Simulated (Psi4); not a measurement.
# A workflow on CH5GaO (SMILES C[O][GaH2]), part 3 of 3

Psi4 1.11. Earlier steps stand in the parts before.

### 6 The doublet anion: a geometry optimisation at UCAM-B3LYP/def2-SVPD (density fitting) (run 5)

Input file calc.inp:

```
memory 1600 MB

molecule mol {
  -1 2
  C
  O 1 R2
  Ga 2 R3 1 A3
  H 1 R4 2 A4 3 D4
  H 1 R5 4 A5 2 D5
  H 1 R6 4 A6 5 D6
  H 3 R7 2 A7 1 D7
  H 3 R8 7 A8 5 D8

  R2 = 1.402426
  R3 = 1.78522
  A3 = 126.25816
  R4 = 1.101496
  A4 = 110.05758
  D4 = 120.60123
  R5 = 1.104573
  A5 = 107.95574
  D5 = 123.44758
  R6 = 1.101496
  A6 = 107.90754
  D6 = 116.44131
  R7 = 1.558191
  A7 = 115.56089
  D7 = 0.00769
  R8 = 1.548142
  A8 = 130.4839
  D8 = -179.9897
  symmetry c1
}

set {
  basis def2-SVPD
  reference uks
  geom_maxiter 50
}

e_tot = opt("cam-b3lyp")
```

Command:

```bash
$ psi4 -i calc.inp -o calc.out -n 1
```

calc.out:

```text
Psi4 1.11 release

gradient() will perform analytic gradient computation.

   => Loading Basis Set <=

    Name: DEF2-SVPD
    Role: ORBITAL
    Keyword: BASIS

         ---------------------------------------------------------
                                   SCF
                              UKS Reference
                        1 Threads,   1525 MiB Core
         ---------------------------------------------------------

  ==> Geometry <==

    Molecular point group: c1
    Full point group: C1

    Geometry (in Angstrom), charge = -1, multiplicity = 2:

       Center              X                  Y                   Z               Mass
    ------------   -----------------  -----------------  -----------------  -----------------
         C           -0.000003421943     1.011565120952    -1.926386400495    12.000000000000
         O           -0.000003421943     1.011565120952    -0.523960400495    15.994914619570
         GA          -0.000003421943    -0.427965560986     0.531862436993    68.925573500000
[... 4 lines of this table left out ...]
         H            0.000152708645    -0.098086349384     2.044450726495     1.007825032230

  Running in c1 symmetry.

  Rotational constants: A =      1.32348  B =      0.13094  C =      0.12191 [cm^-1]
  Rotational constants: A =  39676.98795  B =   3925.60103  C =   3654.77620 [MHz]
  Nuclear repulsion =  183.517601849510015

  Charge       = -1
  Multiplicity = 2
  Electrons    = 51
  Nalpha       = 26
  Nbeta        = 25

  ==> Algorithm <==

  SCF Algorithm Type is DF.
  DIIS enabled.
  MOM disabled.
  Fractional occupation disabled.
  Guess Type is SAD.
  Energy threshold   = 1.00e-08
  Density threshold  = 1.00e-08
  Integral threshold = 1.00e-12

  ==> Primary Basis <==

  Basis Set: DEF2-SVPD
    Blend: DEF2-SVPD
    Number of shells: 51
    Number of basis functions: 121
    Number of Cartesian functions: 129
    Spherical Harmonics?: true
    Max angular momentum: 2

  ==> DFT Potential <==

   => LibXC <=

    Version 7.1.2

   => Composite Functional: CAM-B3LYP <=

    CAM-B3LYP Hyb-GGA Exchange-Correlation Functional

    Deriv               =              1
    GGA                 =           TRUE
    Meta                =          FALSE

    Exchange Hybrid     =           TRUE
    MP2 Hybrid          =          FALSE

   => Exchange Functionals <=

    0.3500         Becke 88 [omega = 0.3300]
    0.4600   Short-range recipe for B88 functional - erf [omega = 0.3300]

   => Exact (HF) Exchange <=

    0.4600            HF,LR [omega = 0.3300]
    0.1900               HF

   => Correlation Functionals <=

    0.1900   Vosko, Wilk & Nusair (VWN5)
    0.8100   Lee, Yang & Parr

   => LibXC Density Thresholds  <==

    XC_HYB_GGA_XC_CAM_B3LYP:  1.00E-14

   => Molecular Quadrature <=

    Radial Scheme          =       TREUTLER
    Pruning Scheme         =           NONE
    Nuclear Scheme         =       TREUTLER

    Blocking Scheme        =         OCTREE
    BS radius alpha        =              1
    Pruning alpha          =              1
    Radial Points          =             75
    Spherical Points       =            302
    Total Points           =         174420
    Total Blocks           =           1372
    Max Points             =            256
    Max Functions          =            120
    Weights Tolerance      =       1.00E-15

   => Loading Basis Set <=

    Name: (DEF2-SVPD AUX)
    Role: JKFIT
    Keyword: DF_BASIS_SCF

  ==> Integral Setup <==

  DFHelper Memory: AOs need 0.170 GiB; user supplied 0.604 GiB.
  SCF_SUBTYPE=INCORE selected. In-core MEM_DF algorithm will be used.
  Using in-core AOs.

  ==> MemDFJK: Density-Fitted J/K Matrices <==

    J tasked:                   Yes
    K tasked:                   Yes
    wK tasked:                  Yes
    Omega:                3.300E-01
    Memory [MiB]:               618
    Algorithm:                 Core
    Schwarz Cutoff:           1E-12
    Mask sparsity (%):       0.8333
    Fitting Condition:        1E-10

   => Auxiliary Basis Set <=

  Basis Set: (DEF2-SVPD AUX)
    Blend: DEF2-UNIVERSAL-JKFIT
    Number of shells: 140
    Number of basis functions: 508
    Number of Cartesian functions: 653
    Spherical Harmonics?: true
    Max angular momentum: 5

  Cached 100.0% of DFT collocation blocks in 0.514 [GiB].

  Minimum eigenvalue in the overlap matrix is 2.9667481532E-04.
  Reciprocal condition number of the overlap matrix is 3.4715955368E-05.
    Using symmetric orthogonalization.

  ==> Pre-Iterations <==

  SCF Guess: Superposition of Atomic Densities via on-the-fly atomic UHF (no occupation information).

   -------------------------
    Irrep   Nso     Nmo
   -------------------------
     A        121     121
   -------------------------
    Total     121     121
   -------------------------

  ==> Iterations <==

                           Total Energy        Delta E     RMS |[F,P]|

[... 5 lines left out ...]
   @DF-UKS iter   5: -2040.90977908260015   -2.61094e-02   9.55056e-04 ADIIS/DIIS
[... 18 lines left out ...]
   @Spin Contamination Metric:   4.018250637E-03
[... 56 lines left out ...]
    Empirical Dispersion Energy =           0.0000000000000000
[... 262 lines left out ...]
    Weights Tolerance      =       1.00E-15
[... 68 lines left out ...]
   @DF-UKS iter   9: -2040.91774538908840   -1.82922e-09   6.47996e-08 DIIS
[... 25 lines left out ...]
  @DF-UKS Final Energy: -2040.91774538975301
[... 78 lines left out ...]
    Weights Tolerance      =       1.00E-15
[... 192 lines left out ...]
   @DF-UKS iter   4: -2040.91839810166698   -1.17865e-05   9.19595e-06 DIIS
[... 18 lines left out ...]
   @S^2 Expected:                7.500000000E-01
[... 20 lines left out ...]
    VV10 Nonlocal Energy =                  0.0000000000000000
[... 256 lines left out ...]
                           Total Energy        Delta E     RMS |[F,P]|
[... 11 lines left out ...]
   @DF-UKS iter  10: -2040.92718955404780   -2.24741e-08   1.83376e-07 DIIS
[... 25 lines left out ...]
  @DF-UKS Final Energy: -2040.92718955800888
[... 78 lines left out ...]
    Weights Tolerance      =       1.00E-15
[... 192 lines left out ...]
   @DF-UKS iter   4: -2040.92672800573200   -8.37311e-05   3.02013e-05 DIIS
[... 18 lines left out ...]
   @S^2 Expected:                7.500000000E-01
[... 20 lines left out ...]
    VV10 Nonlocal Energy =                  0.0000000000000000
[... 256 lines left out ...]
                           Total Energy        Delta E     RMS |[F,P]|
[... 11 lines left out ...]
   @DF-UKS iter  10: -2040.93551376412256   -9.86802e-10   3.19212e-08 DIIS
[... 28 lines left out ...]
    One-Electron Energy =               -3206.5085870036791675
[... 123 lines left out ...]
	Measures of convergence in internal coordinates in au.
[... 144 lines left out ...]
   @DF-UKS iter   6: -2040.93718273490481   -1.47657e-06   2.45128e-06 DIIS
[... 18 lines left out ...]
   @S   Observed:                5.000000000E-01
[... 43 lines left out ...]
 Dipole Y            :         -4.7621715            4.9004421            0.1382706
[... 216 lines left out ...]
   @DF-UKS iter   2: -2040.93734060375937   -4.60505e-05   3.45506e-05 DIIS
[... 18 lines left out ...]
   @Spin Contamination Metric:   1.877829987E-03
[... 20 lines left out ...]
    Empirical Dispersion Energy =           0.0000000000000000
[... 219 lines left out ...]
    Weights Tolerance      =       1.00E-15
[... 30 lines left out ...]
   @DF-UKS iter   9: -2040.93751086032739   -2.98769e-10   4.20696e-08 DIIS
[... 28 lines left out ...]
    Nuclear Repulsion Energy =            178.2204301800638575
[... 122 lines left out ...]
	                                 ==> Convergence Check <==
[... 145 lines left out ...]
   @DF-UKS iter   5: -2040.93774061703834   -2.07449e-06   4.84034e-06 DIIS
[... 18 lines left out ...]
   @S^2 Observed:                7.517768417E-01
[... 20 lines left out ...]
    Total Energy =                      -2040.9377412530677702
[... 251 lines left out ...]
   @DF-UKS iter   0: -2040.82808909836990   -2.04083e+03   2.82330e-03
[... 10 lines left out ...]
   @DF-UKS iter  11: -2040.93806853756473   -2.61025e-10   2.61109e-08 DIIS
[... 28 lines left out ...]
    One-Electron Energy =               -3208.2962342194464327
[... 123 lines left out ...]
	Measures of convergence in internal coordinates in au.
[... 126 lines left out ...]
   @DF-UKS iter   6: -2040.93812984553961   -2.07619e-08   4.18648e-07 DIIS
[... 19 lines left out ...]
    Final Occupation by Irrep:
[... 42 lines left out ...]
 Dipole Z            :          7.3759350           -7.9295516           -0.5536166
[... 216 lines left out ...]
   @DF-UKS iter   3: -2040.93814113423332   -8.93342e-07   4.44056e-06 DIIS
[... 18 lines left out ...]
   @S   Expected:                5.000000000E-01
[... 43 lines left out ...]
 Dipole X            :         -1.4453127            1.4076504           -0.0376622
[... 216 lines left out ...]
   @DF-UKS iter   1: -2040.93814195483651   -3.68150e-04   2.32877e-06 DIIS
[... 18 lines left out ...]
   @S^2 Observed:                7.516856727E-01
[... 56 lines left out ...]
    Total Energy =                      -2040.9381420284685191
[... 1 line left out ...]
  UHF NO Occupations:
  HONO-2 :   24  A 1.9998366
  HONO-1 :   25  A 1.9995044
  HONO-0 :   26  A 1.0000000
  LUNO+0 :   27  A 0.0004956
  LUNO+1 :   28  A 0.0001634
  LUNO+2 :   29  A 0.0001239
  LUNO+3 :   30  A 0.0000257

Computation Completed

Properties will be evaluated at   0.000000,   0.000000,   0.000000 [a0]

Properties computed using the SCF density matrix

 Multipole Moments:

 ------------------------------------------------------------------------------------
     Multipole            Electronic (a.u.)      Nuclear  (a.u.)        Total (a.u.)
 ------------------------------------------------------------------------------------

 L = 1.  Multiply by 2.5417464519 to convert [e a0] to [Debye]
 Dipole X            :         -1.4468685            1.4089315           -0.0379370
 Dipole Y            :         -4.8789599            5.0711181            0.1921582
 Dipole Z            :          7.3550719           -7.9204198           -0.5653480
 Magnitude           :                                                    0.5983162

 ------------------------------------------------------------------------------------

	total time  =          8 seconds =       0.13 minutes

         ------------------------------------------------------------
                                   SCF GRAD
         ------------------------------------------------------------

  ==> Geometry <==

    Molecular point group: c1
    Full point group: C1

    Geometry (in Angstrom), charge = -1, multiplicity = 2:

       Center              X                  Y                   Z               Mass
    ------------   -----------------  -----------------  -----------------  -----------------
         C           -0.014571116269     1.148455643291    -1.834373392501    12.000000000000
         O           -0.014571116269     1.148455643291    -0.458273701934    15.994914619570
         GA          -0.014571116269    -0.494951167606     0.498351809865    68.925573500000
[... 4 lines of this table left out ...]
         H            0.333270077666    -0.096334868807     2.022174354703     1.007825032230

  Nuclear repulsion =  178.371245721792434

   => Molecular Quadrature <=

    Radial Scheme          =       TREUTLER
    Pruning Scheme         =           NONE
    Nuclear Scheme         =       TREUTLER

    Blocking Scheme        =         OCTREE
    BS radius alpha        =              1
    Pruning alpha          =              1
    Radial Points          =             75
    Spherical Points       =            302
    Total Points           =         174562
    Total Blocks           =           1381
    Max Points             =            256
    Max Functions          =            120
    Weights Tolerance      =       1.00E-15

  -Total Gradient:
     Atom            X                  Y                   Z
    ------   -----------------  -----------------  -----------------
       1       -0.000001803604     0.000053441502     0.000039711107
       2        0.000005277997    -0.000067379634    -0.000070513800
       3       -0.000026405037     0.000004058952     0.000058651450
[... 4 lines of this table left out ...]
       8       -0.000002339541     0.000008385870     0.000001172571

	total time  =          3 seconds =       0.05 minutes

    			-----------------------------------------

    			 OPTKING 3.0: for geometry optimizations

    			        with contributions from

    			-----------------------------------------

	                            ===> Fragment 1 <==

	 Z (Atomic Numbers)          Masses                          Geom
	       6.000000            12.000000         -0.02753542  2.17026663 -3.46646332
	       8.000000            15.994915         -0.02753542  2.17026663 -0.86601179
	      31.000000            68.925573         -0.02753542 -0.93532215  0.94174843
[... 4 lines of this table left out ...]
	       1.000000             1.007825          0.62978917 -0.18204652  3.82135571

	 - Coordinate -           - BOHR/RAD -       - ANG/DEG -
	 R(1,2)           =         2.600452           1.376100
	 R(1,4)           =         2.104902           1.113866
	 R(1,5)           =         2.103807           1.113287
[... 18 lines of this table left out ...]
	 D(3,2,1,6)       =        -3.007626        -172.324254

	        --- Internal Coordinate Step in ANG or DEG, aJ/ANG or AJ/DEG ---
	-------------------------------------------------------------------------------
	           Coordinate      Previous         Force          Change          New
	           ----------      --------        ------          ------        ------
	               R(1,2)       1.37610        0.00007        0.00007       1.37617
	               R(1,4)       1.11387       -0.00010       -0.00004       1.11383
	               R(1,5)       1.11329       -0.00014       -0.00002       1.11327
[... 18 lines of this table left out ...]
	           D(3,2,1,6)    -172.32425        0.00000       -0.06885    -172.39310
	-------------------------------------------------------------------------------

	                                 ==> Convergence Check <==

	Measures of convergence in internal coordinates in au.

	Criteria marked as inactive (o), active & met (*), and active & unmet ( ).

	----------------------------------------------------------------------------------------------
	   Step    Total Energy     Delta E     Max Force     RMS Force      Max Disp      RMS Disp
	----------------------------------------------------------------------------------------------
	  Convergence Criteria     1.00e-06 *    3.00e-04 *             o    1.20e-03 *             o
	----------------------------------------------------------------------------------------------
	    14   -2040.93814203   -6.92e-07 *    1.49e-04 *    3.50e-05 o    1.26e-03      6.03e-04 o  ~
	----------------------------------------------------------------------------------------------

Next Geometry in Ang
	Fragment 1 (Ang)

	    C  -0.0144528001   1.1484668922  -1.8342487675
	    O  -0.0137644931   1.1492575656  -0.4580785698
	   Ga  -0.0145751746  -0.4945730780   0.4977983699
[... 4 lines of this table left out ...]
	    H   0.3328207938  -0.0967624130   2.0218779463

    Final optimized geometry and variables:
    Molecular point group: c1
    Full point group: C1

    Geometry (in Angstrom), charge = -1, multiplicity = 2:

    C
    O             1          R2
    GA            2          R3      1          A3
    H             1          R4      2          A4      3          D4
    H             1          R5      4          A5      2          D5
    H             1          R6      4          A6      5          D6
    H             3          R7      2          A7      1          D7
    H             3          R8      7          A8      5          D8

    A3        =  120.2036433918
    A4        =  113.1672584947
    A5        =  106.0897636775
    A6        =  106.5527497894
    A7        =  105.8293864121
    A8        =  114.1237631330
    D4        =   68.1302607257
    D5        =  124.6168685300
    D6        =  113.4767188090
    D7        =   45.9566096812
    D8        = -131.3545400551
    R2        =    1.3760996906
    R3        =    1.9015568138
    R4        =    1.1138662388
    R5        =    1.1132865328
    R6        =    1.1101104762
    R7        =    1.6266610663
    R8        =    1.6130479218

    Psi4 run time: 0:03:00.29

[set-up sections that repeat, and orbital energies of the middle runs, are left out above]
```

On the terminal:

```text
Optimizer: Optimization complete!
```

Run time: 3 min. Hardware: 1 thread of AMD EPYC 9R45 (Zen 5), shared host; peak memory 1 GiB.

The path in brief:

| step | energy from the first frame kept (eV) | largest force (eV/Å) |
| --- | --- | --- |
| 0 | 0.0000 | 2.4171 |
| 1 | -0.0932 | 0.6422 |
| 2 | -0.1113 | 0.3004 |
| 3 | -0.3502 | 2.2425 |
| 4 | -0.3386 | 2.2720 |
| 5 | -0.5767 | 0.5392 |
| 6 | -0.6222 | 0.2078 |
| 7 | -0.6268 | 0.0895 |
| 8 | -0.6311 | 0.0940 |
| 9 | -0.6374 | 0.1590 |
| 10 | -0.6463 | 0.2347 |
| 11 | -0.6479 | 0.1003 |
| 12 | -0.6482 | 0.0232 |
| 13 | -0.6483 | 0.0050 |

After the run. Bond lengths: C1–O2 1.376 Å, O2–Ga3 1.902 Å, C1–H4 1.114 Å, C1–H5 1.113 Å, C1–H6 1.110 Å, Ga3–H7 1.627 Å, Ga3–H8 1.613 Å. Angles: C1–O2–Ga3 120.2°, O2–C1–H4 113.2°, O2–C1–H5 113.1°, O2–C1–H6 110.7°, O2–Ga3–H7 105.8°, O2–Ga3–H8 105.2°, H4–C1–H5 106.1°, H4–C1–H6 106.6°, H5–C1–H6 106.7°, H7–Ga3–H8 114.1°.

### 7 Summary of results

What follows sums up all 3 parts.

```
                                                               quantity           value
                    run 1, CAM-B3LYP/def2-SVPD: total energy at the end  -2040.93106 Eh
                              run 1, CAM-B3LYP/def2-SVPD: dipole moment          1.20 D
                                run 1, CAM-B3LYP/def2-SVPD: HOMO energy        -9.34 eV
                                run 1, CAM-B3LYP/def2-SVPD: LUMO energy        -0.37 eV
                              run 1, CAM-B3LYP/def2-SVPD: HOMO–LUMO gap         8.97 eV
                                    doublet cation, run 2: total energy  -2040.55363 Eh
              doublet cation, run 2: HOMO energy (highest over α and β)       -15.44 eV
               doublet cation, run 2: LUMO energy (lowest over α and β)       -11.30 eV
                                            doublet cation, run 2: ⟨S²⟩           0.755
                         doublet cation, run 3: total energy at the end  -2040.57781 Eh
              doublet cation, run 3: HOMO energy (highest over α and β)       -16.04 eV
               doublet cation, run 3: LUMO energy (lowest over α and β)        -9.72 eV
                                            doublet cation, run 3: ⟨S²⟩           0.756
                                     doublet anion, run 4: total energy  -2040.91432 Eh
               doublet anion, run 4: HOMO energy (highest over α and β)         1.28 eV
                doublet anion, run 4: LUMO energy (lowest over α and β)         4.55 eV
                                             doublet anion, run 4: ⟨S²⟩           0.754
                          doublet anion, run 5: total energy at the end  -2040.93814 Eh
               doublet anion, run 5: HOMO energy (highest over α and β)        -0.32 eV
                doublet anion, run 5: LUMO energy (lowest over α and β)         4.23 eV
                                             doublet anion, run 5: ⟨S²⟩           0.752
 adiabatic electron affinity (to the doublet anion, no zero-point term)        0.193 eV
adiabatic ionisation energy (to the doublet cation, no zero-point term)        9.613 eV
```

**Reading.** The adiabatic electron affinity (to the doublet anion, no zero-point term) is 0.19 eV (4.4 kcal/mol). The adiabatic ionisation energy (to the doublet cation, no zero-point term) is 9.61 eV (927 kJ/mol). The optimisation (run 1, CAM-B3LYP/def2-SVPD) took 6 steps and changed the energy by -0.005 eV. The optimisation (doublet cation, run 3) took 10 steps and changed the energy by -0.658 eV. The HOMO (doublet anion, run 4) lies at positive energy, 1.28 eV; only total energies tell whether the electron is bound. The optimisation (doublet anion, run 5) took 14 steps and changed the energy by -0.648 eV.
